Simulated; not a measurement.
**HfWC2: one candidate of a structure search**

Where does this trial cell of HfWC2 go when cell and atoms are let free?

Method: DFT PBE, scalar-relativistic, plane waves, PAW.

### 1 The structure to begin with

The structure is trigonal, space group R3m (No. 160). Conventional cell: a = 4.217 Å, b = 4.217 Å, c = 12.668 Å, α = 90.00°, β = 90.00°, γ = 120.00°. Hf (site symmetry 3m) is surrounded by 1 W at 2.39 Å and 3 C at 2.46 Å. W (site symmetry 3m) has 1 C at 1.51 Å as nearest neighbours. C (site symmetry 3m) is surrounded by 1 C at 2.35 Å and 3 W at 2.46 Å. C (site symmetry 3m) has 1 W at 1.51 Å as nearest neighbours.

As a file:

```cif
data_structure
_symmetry_space_group_name_H-M 'P 1'
_symmetry_Int_Tables_number 1
_cell_length_a 4.8743
_cell_length_b 4.8743
_cell_length_c 4.8743
_cell_angle_alpha 51.263
_cell_angle_beta 51.263
_cell_angle_gamma 51.263
_cell_volume 65.03
loop_
_atom_site_label
_atom_site_type_symbol
_atom_site_fract_x
_atom_site_fract_y
_atom_site_fract_z
_atom_site_occupancy
Hf1 Hf 0.54354 0.54354 0.54354 1
W1 W 0.35490 0.35490 0.35490 1
C1 C 0.05087 0.05087 0.05087 1
C2 C 0.23603 0.23603 0.23603 1
```

Recipe of the guess: random cell by space group and Wyckoff sites (R3m, No. 160). Lengths come from tabulated atomic sizes and are only a guess.

### 2 The guess as it stands, on a coarse mesh

Contents of input.yaml:

```yaml
crystal:
  lattice:
    - [2.10852403, 1.21735692, 4.22266102]
    - [-2.10852403, 1.21735692, 4.22266102]
    - [0.0, -2.43471384, 4.22266102]
  atoms:
    - { symbol: Hf, position: [0.54353924, 0.54353924, 0.54353924] }
    - { symbol: W, position: [0.3548978, 0.3548978, 0.3548978] }
    - { symbol: C, position: [0.05087004, 0.05087004, 0.05087004] }
    - { symbol: C, position: [0.23603146, 0.23603146, 0.23603146] }
basis:
  ecutwfc: 420
kpoints:
  mp_grid: { grid: [6, 6, 6] }
hamiltonian:
  xc: pbe
scf:
  occupations: { method: gaussian, width: 0.1 }
  lower_state_search: "off"
output:
  forces: true
  stress: true
  eigenvalues: true
```

Started as:

```console
$ dft run input.yaml --threads 1 --pin off --max-ram 2560MiB --backend cpu --events-out ev --progress --plain --runs-dir out
```

Output (excerpt; [...] marks lines left out):

```text
[...]
SCF converged after 8 iterations
Free energy (F): -26597.719809 eV
[...]
E sigma→0 (E₀):  -26597.709774 eV
Entropy (-TS):   -0.020069 eV (-5.017 meV/atom)
Fermi energy:    13.967080 eV
[...]
--- Forces (eV/Å), atoms counted from 1 ---
  atom   1  Hf     0.00000000    -0.00000000     4.42292695
  atom   2  W      0.00000000    -0.00000000    17.88806803
  atom   3  C     -0.00000000    -0.00000000     0.47571602
  atom   4  C     -0.00000000     0.00000000   -22.78654652
[...]
--- Stress (GPa, compression-positive) ---
      -27.265647       0.000000       0.000000
        0.000000     -27.265647      -0.000000
        0.000000      -0.000000     103.866886
  P = ⅓ Tr σ = 16.4452 GPa (164.452 kbar)
--- Band table (eV; the first three rows and the last of 32) ---
[...]
```

Wall time 6 s (1 thread of Arm Neoverse V2, shared host); peak memory 0.39 GiB.

From the probe: pressure 16.4 GPa, largest force 22.79 eV/Å, gap on this mesh none (metal). A cheap, loose relaxation comes first.

### 3 A loose first relaxation

Changes to input.yaml since step 2:

```diff
@@ -23 +23,6 @@
   eigenvalues: true
+relax:
+  adjacent_minimum: "off"
+  f_tol: 0.04
+  max_steps: 70
+  cell: { stress_tol: 0.4 }
```

Started as:

```console
$ dft run input.yaml --threads 1 --pin off --max-ram 2560MiB --backend cpu --events-out ev --progress --plain --runs-dir out
```

Output:

```text
Warning: RAYON_NUM_THREADS=1 ignored (pool sized by the plan → 1); use --threads N
Engine: dft, aarch64-unknown-linux-gnu
Pseudopotentials: kind: paw
Pseudopotential: Hf, paw, valence charge 26, recommended cutoff 420 eV (normal), Hf.paw
Pseudopotential: W, paw, valence charge 14, recommended cutoff 420 eV (normal), W.paw
Pseudopotential: C, paw, valence charge 4, recommended cutoff 420 eV (normal), C.paw
Functional definition: PBE
  parameter kappa = 0.804
  parameter beta = 0.06672455060314922
  exchange = pbe_x(kappa = kappa, mu = beta*pi^2/3)
  correlation = pbe_c(beta = beta)
Crystal: 4 atoms, lattice volume = 65.033 Å³
Basis set: ecut = 420 eV, 1263 PW (Γ), exchange–correlation on 72×72×72 points (8 copies of the dense FFT grid, shifted against one another)
Bands: 29, of which v1, the nominal top of the filled ones, is band 24 counted from 1 (23 counted from 0)
Symmetry: 6 space group operations
Space group: R3m (ITA 160), of the structure as read, at distance tolerance 4.0e-5 Å
k-points: 32 of 216 (time reversal used)
Non-local potential: Hf, projectors of the file, l = 0: 3, l = 1: 2, l = 2: 2, l = 3: 3
Non-local potential: W, projectors of the file, l = 0: 3, l = 1: 2, l = 2: 2, l = 3: 1
Non-local potential: C, projectors of the file, l = 0: 2, l = 1: 2, l = 2: 1
PAW form: soft (Blöchl's): semilocal exchange-correlation on the pseudo side does not see the compensation charge
PAW one-centre angular grid: Hf, 590 points (default); XC on 64 Gauss nodes
PAW one-centre angular grid: W, 590 points (default); XC on 64 Gauss nodes
PAW one-centre angular grid: C, 110 points (default); XC on 64 Gauss nodes
Initial density: superposition of atomic densities (neutral atoms: chi_scale 0, normalization atom), corrected by the library's trained network
Initial wavefunctions: pseudopotential atomic-orbital guess
Functional: x = pbe(κ = 0.804, μ = 0.2195149727645171), c = pbe(β = 0.06672455060314922)
SCF iter   1: F=—  HF=-26597.745567 eV  |F-HF|=—  |Δ(HF+E_count)|=         —  Δρ=1.77e-2  dr2=1.70e-1  ethr=1.77e-3  ⟨swp⟩=4.6  Hψ=3409  notcnv=0
preconditioner: auto → LDOS  [metal: Δε(μ)=0.045 eV  Ē_g=10.198 eV  σ=0.100 eV  W_gap=0.25  n_scr=14 (ndim 8)  ℏωp=26.0 eV  f_vac=0.022  D(μ)=4.22/eV (n_scr^D=46)  β→1.0]
SCF iter   2: F=—  HF=-26597.729139 eV  |F-HF|=—  |Δ(HF+E_count)|=   1.64e-2  Δρ=6.47e-3  dr2=3.88e-2  ethr=3.54e-4  ⟨swp⟩=2.0  Hψ=2039  notcnv=0  defer=9
SCF iter   3: F=—  HF=-26597.721716 eV  |F-HF|=—  |Δ(HF+E_count)|=   7.42e-3  Δρ=2.51e-3  dr2=7.36e-3  ethr=8.07e-5  ⟨swp⟩=2.0  Hψ=1774  notcnv=0  defer=9
SCF iter   4: F=—  HF=-26597.719782 eV  |F-HF|=—  |Δ(HF+E_count)|=   1.93e-3  Δρ=5.43e-4  dr2=2.68e-4  ethr=1.53e-5  ⟨swp⟩=2.0  Hψ=1545  notcnv=0  defer=9
SCF iter   5: F=—  HF=-26597.719817 eV  |F-HF|=—  |Δ(HF+E_count)|=   3.51e-5  Δρ=1.88e-4  dr2=2.93e-5  ethr=5.58e-7  ⟨swp⟩=3.0  Hψ=1672  notcnv=0  defer=9
SCF iter   6: F=—  HF=-26597.719811 eV  |F-HF|=—  |Δ(HF+E_count)|=   6.02e-6  Δρ=8.40e-5  dr2=6.28e-6  ethr=6.10e-8  ⟨swp⟩=2.0  Hψ=1667  notcnv=0  defer=9
SCF iter   7: F=—  HF=-26597.719809 eV  |F-HF|=—  |Δ(HF+E_count)|=   2.57e-6  Δρ=2.88e-5  dr2=7.86e-7  ethr=1.31e-8  ⟨swp⟩=2.0  Hψ=1660  notcnv=0  defer=9
SCF iter   8: F=-26597.719809 eV  HF=-26597.719809 eV  |F-HF|=7.04e-9  |Δ(HF+E_count)|=   1.99e-7  Δρ=9.88e-6  dr2=8.32e-8  ethr=2.08e-10  ⟨swp⟩=4.6  Hψ=3888  notcnv=0
SCF 1 converged in 8 iterations: F = -26597.719809 eV  dr2 = 8.32e-8
relax step   1: F+E_penalty+E_count = -26597.71980901 eV  Δ(F+E_penalty+E_count) = +0.000e0 eV  max|allowed force component| = 2.279e1 eV/Å  Δτ_max = 0.0000 Å  P = +16.445 GPa  Ω = 65.033 Å³  (8 SCF iters, dr2 threshold 1.00e-7 eV, accepted)
Crystal: 4 atoms, lattice volume = 60.819 Å³
Basis set: ecut = 420 eV, 1203 PW (Γ), exchange–correlation on 72×72×72 points (8 copies of the dense FFT grid, shifted against one another)
Initial density: handed on by an earlier stage of this run
Initial wavefunctions: those handed on with the density
SCF iter   1: F=—  HF=-26602.330300 eV  |F-HF|=—  |Δ(HF+E_count)|=         —  Δρ=4.33e-2  dr2=2.09e0  ethr=3.10e-3  ⟨swp⟩=8.5  Hψ=5079  notcnv=0
preconditioner: auto → LDOS  [metal: Δε(μ)=0.004 eV  Ē_g=10.176 eV  σ=0.100 eV  W_gap=0.02  n_scr=14 (ndim 8)  ℏωp=26.9 eV  f_vac=0.012  D(μ)=4.68/eV (n_scr^D=52)  β→1.0]
SCF iter   2: F=—  HF=-26601.989674 eV  |F-HF|=—  |Δ(HF+E_count)|=   3.41e-1  Δρ=1.90e-2  dr2=3.62e-1  ethr=3.10e-3  ⟨swp⟩=3.0  Hψ=1681  notcnv=0  defer=13
SCF iter   3: F=—  HF=-26601.931873 eV  |F-HF|=—  |Δ(HF+E_count)|=   5.78e-2  Δρ=9.66e-3  dr2=1.20e-1  ethr=7.55e-4  ⟨swp⟩=3.1  Hψ=1808  notcnv=0  defer=13
SCF iter   4: F=—  HF=-26601.910829 eV  |F-HF|=—  |Δ(HF+E_count)|=   2.10e-2  Δρ=4.44e-3  dr2=2.62e-2  ethr=2.50e-4  ⟨swp⟩=3.0  Hψ=1848  notcnv=0  defer=14
SCF iter   5: F=—  HF=-26601.906453 eV  |F-HF|=—  |Δ(HF+E_count)|=   4.38e-3  Δρ=1.39e-3  dr2=2.68e-3  ethr=5.46e-5  ⟨swp⟩=1.9  Hψ=1094  notcnv=0  defer=14
SCF iter   6: F=—  HF=-26601.906169 eV  |F-HF|=—  |Δ(HF+E_count)|=   2.84e-4  Δρ=3.33e-4  dr2=7.88e-5  ethr=5.59e-6  ⟨swp⟩=2.0  Hψ=1670  notcnv=0  defer=14
SCF iter   7: F=—  HF=-26601.906165 eV  |F-HF|=—  |Δ(HF+E_count)|=   3.98e-6  Δρ=2.00e-4  dr2=3.88e-5  ethr=1.64e-7  ⟨swp⟩=2.2  Hψ=1704  notcnv=0  defer=14
SCF iter   8: F=—  HF=-26601.906145 eV  |F-HF|=—  |Δ(HF+E_count)|=   2.01e-5  Δρ=5.27e-5  dr2=1.38e-6  ethr=8.09e-8  ⟨swp⟩=2.0  Hψ=1654  notcnv=0  defer=14
SCF iter   9: F=-26601.906146 eV  HF=-26601.906146 eV  |F-HF|=3.30e-8  |Δ(HF+E_count)|=   5.01e-7  Δρ=1.17e-5  dr2=5.38e-8  ethr=8.33e-10  ⟨swp⟩=9.0  Hψ=5175  notcnv=0
SCF 2 converged in 9 iterations: F = -26601.906146 eV  dr2 = 5.38e-8
relax step   2: F+E_penalty+E_count = -26601.90614554 eV  Δ(F+E_penalty+E_count) = -4.186e0 eV  max|allowed force component| = 7.891e0 eV/Å  Δτ_max = 0.1536 Å  P = +4.814 GPa  Ω = 60.819 Å³  energy of the carried Pulay correction = +5.260e-3 eV  (9 SCF iters, dr2 threshold 4.00e-7 eV, accepted)
Crystal: 4 atoms, lattice volume = 57.144 Å³
Basis set: ecut = 420 eV, 1125 PW (Γ), exchange–correlation on 72×72×72 points (8 copies of the dense FFT grid, shifted against one another)
SCF iter   1: F=—  HF=-26603.637613 eV  |F-HF|=—  |Δ(HF+E_count)|=         —  Δρ=3.72e-2  dr2=1.69e0  ethr=3.10e-3  ⟨swp⟩=9.0  Hψ=5189  notcnv=0
preconditioner: auto → Kerker (q_TF=auto, 2.650 Å⁻¹)  [metal: Δε(μ)=0.084 eV  Ē_g=10.090 eV  σ=0.100 eV  W_gap=0.38  n_scr=20 (ndim 8)  ℏωp=27.8 eV  f_vac=0.003  D(μ)=3.58/eV (n_scr^D=34)]
SCF iter   2: F=—  HF=-26603.383888 eV  |F-HF|=—  |Δ(HF+E_count)|=   2.54e-1  Δρ=1.17e-2  dr2=1.02e-1  ethr=3.10e-3  ⟨swp⟩=2.1  Hψ=1349  notcnv=0  defer=14
SCF iter   3: F=—  HF=-26603.365845 eV  |F-HF|=—  |Δ(HF+E_count)|=   1.80e-2  Δρ=5.96e-3  dr2=2.58e-2  ethr=2.13e-4  ⟨swp⟩=2.2  Hψ=1789  notcnv=0  defer=14
SCF iter   4: F=—  HF=-26603.361905 eV  |F-HF|=—  |Δ(HF+E_count)|=   3.94e-3  Δρ=1.93e-3  dr2=3.24e-3  ethr=5.37e-5  ⟨swp⟩=2.0  Hψ=1493  notcnv=0  defer=14
SCF iter   5: F=—  HF=-26603.360075 eV  |F-HF|=—  |Δ(HF+E_count)|=   1.83e-3  Δρ=9.76e-4  dr2=8.57e-4  ethr=6.75e-6  ⟨swp⟩=3.2  Hψ=1826  notcnv=0  defer=12
SCF iter   6: F=—  HF=-26603.359999 eV  |F-HF|=—  |Δ(HF+E_count)|=   7.59e-5  Δρ=4.62e-4  dr2=1.61e-4  ethr=1.79e-6  ⟨swp⟩=2.1  Hψ=1488  notcnv=0  defer=12
SCF iter   7: F=—  HF=-26603.360019 eV  |F-HF|=—  |Δ(HF+E_count)|=   2.01e-5  Δρ=1.26e-4  dr2=1.18e-5  ethr=3.36e-7  ⟨swp⟩=2.0  Hψ=1624  notcnv=0  defer=12
SCF iter   8: F=—  HF=-26603.360024 eV  |F-HF|=—  |Δ(HF+E_count)|=   4.78e-6  Δρ=4.91e-5  dr2=1.85e-6  ethr=2.47e-8  ⟨swp⟩=2.0  Hψ=1527  notcnv=0  defer=12
SCF iter   9: F=-26603.360024 eV  HF=-26603.360024 eV  |F-HF|=7.46e-8  |Δ(HF+E_count)|=   1.70e-7  Δρ=1.69e-5  dr2=2.83e-7  ethr=8.33e-10  ⟨swp⟩=9.9  Hψ=5809  notcnv=0
SCF 3 converged in 9 iterations: F = -26603.360024 eV  dr2 = 2.83e-7
relax step   3: F+E_penalty+E_count = -26603.36002383 eV  Δ(F+E_penalty+E_count) = -1.454e0 eV  max|allowed force component| = 4.376e0 eV/Å  Δτ_max = 0.0517 Å  P = +7.657 GPa  Ω = 57.144 Å³  energy of the carried Pulay correction = +1.014e-2 eV  (9 SCF iters, dr2 threshold 4.00e-7 eV, accepted)
[... from here on, the SCF cycles and remarks between the steps are left out ...]
relax step   4: F+E_penalty+E_count = -26604.43184405 eV  Δ(F+E_penalty+E_count) = -1.072e0 eV  max|allowed force component| = 1.098e0 eV/Å  Δτ_max = 0.0956 Å  P = +4.925 GPa  Ω = 56.641 Å³  energy of the carried Pulay correction = +1.084e-2 eV  (9 SCF iters, dr2 threshold 4.00e-7 eV, accepted)
relax step   5: F+E_penalty+E_count = -26605.20293957 eV  Δ(F+E_penalty+E_count) = -7.711e-1 eV  max|allowed force component| = 1.483e0 eV/Å  Δτ_max = 0.0831 Å  P = +4.309 GPa  Ω = 56.401 Å³  energy of the carried Pulay correction = +1.117e-2 eV  (9 SCF iters, dr2 threshold 4.00e-7 eV, accepted)
relax step   6: F+E_penalty+E_count = -26605.84214087 eV  Δ(F+E_penalty+E_count) = -6.392e-1 eV  max|allowed force component| = 1.217e0 eV/Å  Δτ_max = 0.0647 Å  P = -0.581 GPa  Ω = 57.116 Å³  energy of the carried Pulay correction = +1.018e-2 eV  (7 SCF iters, dr2 threshold 4.00e-7 eV, accepted)
relax step   7: F+E_penalty+E_count = -26606.50075309 eV  Δ(F+E_penalty+E_count) = -6.586e-1 eV  max|allowed force component| = 6.819e-1 eV/Å  Δτ_max = 0.0973 Å  P = -1.109 GPa  Ω = 55.551 Å³  energy of the carried Pulay correction = +1.236e-2 eV  (9 SCF iters, dr2 threshold 4.00e-7 eV, accepted)
relax step   8: F+E_penalty+E_count = -26606.81036383 eV  Δ(F+E_penalty+E_count) = -3.096e-1 eV  max|allowed force component| = 3.472e-1 eV/Å  Δτ_max = 0.0591 Å  P = +1.283 GPa  Ω = 53.856 Å³  energy of the carried Pulay correction = +1.477e-2 eV  (9 SCF iters, dr2 threshold 4.00e-7 eV, accepted)
relax step   9: F+E_penalty+E_count = -26606.80052460 eV  Δ(F+E_penalty+E_count) = +9.839e-3 eV  max|allowed force component| = 4.952e-1 eV/Å  Δτ_max = 0.0175 Å  P = -4.107 GPa  Ω = 54.440 Å³  energy of the carried Pulay correction = +1.393e-2 eV  (7 SCF iters, dr2 threshold 4.00e-7 eV, rejected (line search))
relax step  10: F+E_penalty+E_count = -26606.83285901 eV  Δ(F+E_penalty+E_count) = -2.250e-2 eV  max|allowed force component| = 1.585e-1 eV/Å  Δτ_max = 0.0310 Å  P = -0.707 GPa  Ω = 53.592 Å³  energy of the carried Pulay correction = +1.516e-2 eV  (9 SCF iters, accepted)
relax step  11: F+E_penalty+E_count = -26606.83428156 eV  Δ(F+E_penalty+E_count) = -1.423e-3 eV  max|allowed force component| = 2.792e-2 eV/Å  Δτ_max = 0.0063 Å  P = +0.249 GPa  Ω = 53.459 Å³  energy of the carried Pulay correction = +1.535e-2 eV  (7 SCF iters, dr2 threshold 4.00e-7 eV, accepted)
relax step  12: F+E_penalty+E_count = -26607.07935195 eV  Δ(F+E_penalty+E_count) = -2.451e-1 eV  max|allowed force component| = 1.812e-1 eV/Å  Δτ_max = 0.0000 Å  P = +4.446 GPa  Ω = 53.459 Å³  stress off target by 1.23e1 GPa  SCF on the basis re-selected at this cell (its energy is not comparable with the rows above)  (8 SCF iters)
relax step  13: F+E_penalty+E_count = -26607.13366541 eV  Δ(F+E_penalty+E_count) = -5.431e-2 eV  max|allowed force component| = 4.057e-2 eV/Å  Δτ_max = 0.0128 Å  P = +0.949 GPa  Ω = 54.138 Å³  energy of the carried Pulay correction = -9.954e-4 eV  (7 SCF iters, dr2 threshold 4.00e-7 eV, accepted)
relax step  14: F+E_penalty+E_count = -26607.13642696 eV  Δ(F+E_penalty+E_count) = -2.762e-3 eV  max|allowed force component| = 1.049e-2 eV/Å  Δτ_max = 0.0022 Å  P = +0.064 GPa  Ω = 54.273 Å³  energy of the carried Pulay correction = -1.180e-3 eV  (6 SCF iters, dr2 threshold 4.00e-7 eV, accepted)
Basis set: ecut = 420 eV, 1087 PW (Γ), exchange–correlation on 90×90×90 points (8 copies of the dense FFT grid, shifted against one another)
iter 1 solved again at ethr=1.69e-8 eV; its pass at ethr=3.10e-3 eV (dr2=8.12e-6 eV) is discarded
SCF iter   1: F=—  HF=-26607.138205 eV  |F-HF|=—  |Δ(HF+E_count)|=         —  Δρ=1.50e-4  dr2=1.52e-6  ethr=1.69e-8  ⟨swp⟩=3.4  Hψ=6567  notcnv=0
preconditioner: auto → Kerker (q_TF=auto, 2.673 Å⁻¹)  [metal: Δε(μ)=0.010 eV  Ē_g=13.840 eV  σ=0.100 eV  W_gap=0.06  n_scr=22 (ndim 8)  ℏωp=31.1 eV  f_vac=0.000  D(μ)=1.53/eV (n_scr^D=10)]
SCF iter   2: F=—  HF=-26607.138140 eV  |F-HF|=—  |Δ(HF+E_count)|=   6.56e-5  Δρ=8.07e-5  dr2=5.79e-7  ethr=3.16e-9  ⟨swp⟩=2.0  Hψ=1424  notcnv=0
SCF iter   3: F=—  HF=-26607.138144 eV  |F-HF|=—  |Δ(HF+E_count)|=   4.32e-6  Δρ=2.26e-5  dr2=1.26e-7  ethr=1.21e-9  ⟨swp⟩=2.0  Hψ=1433  notcnv=0
SCF iter   4: F=—  HF=-26607.138144 eV  |F-HF|=—  |Δ(HF+E_count)|=   2.15e-7  Δρ=5.56e-6  dr2=4.25e-8  ethr=2.63e-10  ⟨swp⟩=2.1  Hψ=1458  notcnv=0
SCF iter   5: F=—  HF=-26607.138144 eV  |F-HF|=—  |Δ(HF+E_count)|=   7.65e-9  Δρ=2.85e-6  dr2=1.04e-8  ethr=8.86e-11  ⟨swp⟩=1.9  Hψ=1125  notcnv=0
SCF iter   6: F=-26607.138144 eV  HF=-26607.138144 eV  |F-HF|=2.84e-10  |Δ(HF+E_count)|=  2.18e-10  Δρ=6.21e-7  dr2=4.63e-10  ethr=5.33e-12  ⟨swp⟩=3.3  Hψ=3835  notcnv=0
SCF 15 converged in 6 iterations: F = -26607.138144 eV  dr2 = 4.63e-10
relax step  15: F+E_penalty+E_count = -26607.13814437 eV  Δ(F+E_penalty+E_count) = -1.717e-3 eV  max|allowed force component| = 1.153e-2 eV/Å  Δτ_max = 0.0000 Å  P = +0.101 GPa  Ω = 54.273 Å³  stress off target by 2.48e-1 GPa  SCF on the basis re-selected at this cell (its energy is not comparable with the rows above)  (6 SCF iters)
basis re-selected at this cell: Δ(F+E_penalty+E_count) = -1.717e-3 eV, ΔP = +0.036 GPa vs the last step (what re-selecting the basis moved, of the pressure what is left beyond the Pulay correction that the steps carried, after the strain that the cell walked since its last selection, with what the two solves' SCF thresholds leave and, on support functions, any second-order correction that the steps lacked; it is no measure of the basis error at this ecutwfc). The dense FFT grid was sized anew with the basis: this SCF ran on 45×45×45 points, the steps before it on 40×40×40, so part of this shift can come from that change (see relax.cell in the input reference). This SCF's stress stands 2.48e-1 GPa from its target on what of the cell is left free (relax.cell.stress_tol is 4.00e-1 GPa) and its largest allowed force component is 1.15e-2 eV/Å (relax.f_tol is 4.00e-2 eV/Å): within both
SCF converged after 6 iterations
Free energy (F): -26607.138144 eV
Harris-Foulkes:  -26607.138144 eV  (|F-HF|=2.84e-10)
Internal energy: -26607.130497 eV  (E = F + TS)
E sigma→0 (E₀):  -26607.134321 eV
Entropy (-TS):   -0.007647 eV (-1.912 meV/atom)
Fermi energy:    17.029349 eV
--- Per-component energies (eV) ---
  E_band       = -119.204660
  E_kinetic    = 1049.369884
  E_local      = -6921.910293  (includes V_loc(G=0)·N_el)
  E_nonlocal   = -1189.184118
  E_hartree    = 3140.876551
  E_xc         = -662.536242
  E_vxc        = -623.313119  (∫ρ·V_xc dr)
  E_paw        = -15688.290907  (= ΣΔE_a)
  E_vpaw       = 1284.079614  (= ΣTr[D̂ρ^β])
  E_aug_tail   = -0.000052  (compensation charges beyond the density's cutoff)
  E_ewald      = -6335.455320
  E_smearing   = -0.007647  (= −TS)
  E_closure    = -0.000000  (closes the sum)
  Σ components = -26607.138144   (vs F -26607.138144, Δ=0.00e0)
--- Forces (eV/Å), atoms counted from 1 ---
  atom   1  Hf    -0.00000000     0.00000000     0.01152070
  atom   2  W     -0.00000000     0.00000000     0.00498736
  atom   3  C      0.00000000     0.00000000    -0.00945333
  atom   4  C     -0.00000000    -0.00000000    -0.00709456
  max |Σ_I F_I| component: 3.98e-5 eV/Å
--- Stress (GPa, compression-positive) ---
        0.026914       0.000000      -0.000000
        0.000000       0.026914      -0.000000
       -0.000000      -0.000000       0.247688
  P = ⅓ Tr σ = 0.1005 GPa (1.005 kbar)
--- Band table (eV; the first three rows and the last of 32) ---
  k-point 0: bands = ["-57.3695", "-44.6076", "-21.6891", "-21.5212", "-21.5212", "-13.4129", "-13.1413", "-13.1413", "4.2903", "5.3751", "5.4332", "5.4391", "5.4391", "5.4765", "5.4765", "5.5033", "6.7887", "11.3022", "12.5454", "13.0596", "13.0596", "14.5969", "14.5969", "17.3596", "17.3596", "19.5520", "19.5520", "19.5558", "21.5830"]
  k-point 1: bands = ["-57.3668", "-44.6004", "-21.6808", "-21.5828", "-21.5362", "-13.3949", "-13.2802", "-13.1732", "4.7354", "5.4078", "5.4413", "5.4450", "5.4462", "5.4741", "5.4826", "5.4899", "6.9347", "11.5096", "12.5077", "12.9370", "13.3082", "14.0590", "14.7870", "16.8503", "17.3689", "18.6919", "19.7061", "20.6801", "21.3429"]
  k-point 2: bands = ["-57.3613", "-44.5859", "-21.7072", "-21.6613", "-21.5660", "-13.5562", "-13.3491", "-13.2362", "5.3177", "5.4310", "5.4453", "5.4527", "5.4606", "5.4650", "5.4775", "5.8957", "7.1175", "11.3988", "12.1239", "13.3020", "13.6441", "14.3295", "15.0252", "16.0826", "17.9976", "18.3501", "19.6747", "20.5784", "21.7130"]
  k-point 31: bands = ["-57.3695", "-44.6076", "-21.6853", "-21.5213", "-21.5213", "-13.4283", "-13.1411", "-13.1411", "5.0304", "5.1637", "5.4389", "5.4389", "5.4403", "5.4772", "5.4772", "5.5033", "6.0484", "11.1954", "13.0942", "13.0942", "13.2630", "14.3217", "14.3217", "17.5134", "17.5134", "18.9004", "20.6637", "20.6637", "21.0904"]
--- Relaxed structure (13 steps of the walk, 12 accepted, 2 SCFs on fresh bases) ---
  F+E_penalty+E_count = -26607.13814437 eV   max|allowed force component| = 1.153e-2 eV/Å   (the final SCF, on the basis selected at the relaxed cell)
  cell:  # Å, volume = 54.2726 Å³
    - [1.6383975158571162, 0.9459292468197202, 5.83648924737947]
    - [-1.6383975158571162, 0.9459292468197202, 5.83648924737947]
    - [2.4880975130311452e-17, -1.891858493639441, 5.83648924737947]
  atoms:
    - { symbol: Hf, position: [0.5181934511911662, 0.5181934511911662, 0.5181934511911661] }
    - { symbol: W, position: [0.35337778254962315, 0.3533777825496231, 0.3533777825496231] }
    - { symbol: C, position: [0.07286059690483908, 0.07286059690483908, 0.07286059690483909] }
    - { symbol: C, position: [0.24090670935437195, 0.24090670935437192, 0.2409067093543719] }
```

Run time: 1.9 min. Hardware: 1 thread of Arm Neoverse V2, shared host; peak memory 0.45 GiB.

Relaxation path:

| step | E - E(step 1) (eV/cell) | largest force component (eV/Å) | pressure (GPa) | volume (Å³) |
| --- | --- | --- | --- | --- |
| 1 | 0.0000 | 22.7866 | 16.45 | 65.03 |
| 2 | -4.1863 | 7.8911 | 4.81 | 60.82 |
| 3 | -5.6402 | 4.3758 | 7.66 | 57.14 |
| 4 | -6.7120 | 1.0982 | 4.92 | 56.64 |
| 5 | -7.4831 | 1.4833 | 4.31 | 56.40 |
| 6 | -8.1223 | 1.2171 | -0.58 | 57.12 |
| 7 | -8.7809 | 0.6819 | -1.11 | 55.55 |
| 8 | -9.0906 | 0.3472 | 1.28 | 53.86 |
| 9 | -9.0807 | 0.4952 | -4.11 | 54.44 |
| 10 | -9.1130 | 0.1585 | -0.71 | 53.59 |
| 11 | -9.1145 | 0.0279 | 0.25 | 53.46 |
| 12 | -9.3595 | 0.1812 | 4.45 | 53.46 |
| 13 | -9.4139 | 0.0406 | 0.95 | 54.14 |
| 14 | -9.4166 | 0.0105 | 0.06 | 54.27 |
| 15 | -9.4183 | 0.0115 | 0.10 | 54.27 |

Step 1 is the start. Steps 12, 15 each repeat the geometry before them on a plane-wave basis chosen anew, so the energy can jump there without any move. Step 9 was tried and not accepted.

Lengths and angles in the start's conventional setting:

|  | before | after | change |
| --- | --- | --- | --- |
| a (Å) | 4.217 | 3.277 | -22.3 % |
| b (Å) | 4.217 | 3.277 | -22.3 % |
| c (Å) | 12.668 | 17.509 | +38.2 % |
| volume (Å³/atom) | 16.26 | 13.57 | -16.5 % |
| shortest distance (Å) | 1.506 | 1.969 | +30.8 % |
| space group (0.01 Å) | R3m | R3m | same |

Forces and stress were held to the start's 6 operations: a distortion of lower symmetry was not tested.

(Part 1 of 2 ends here.)
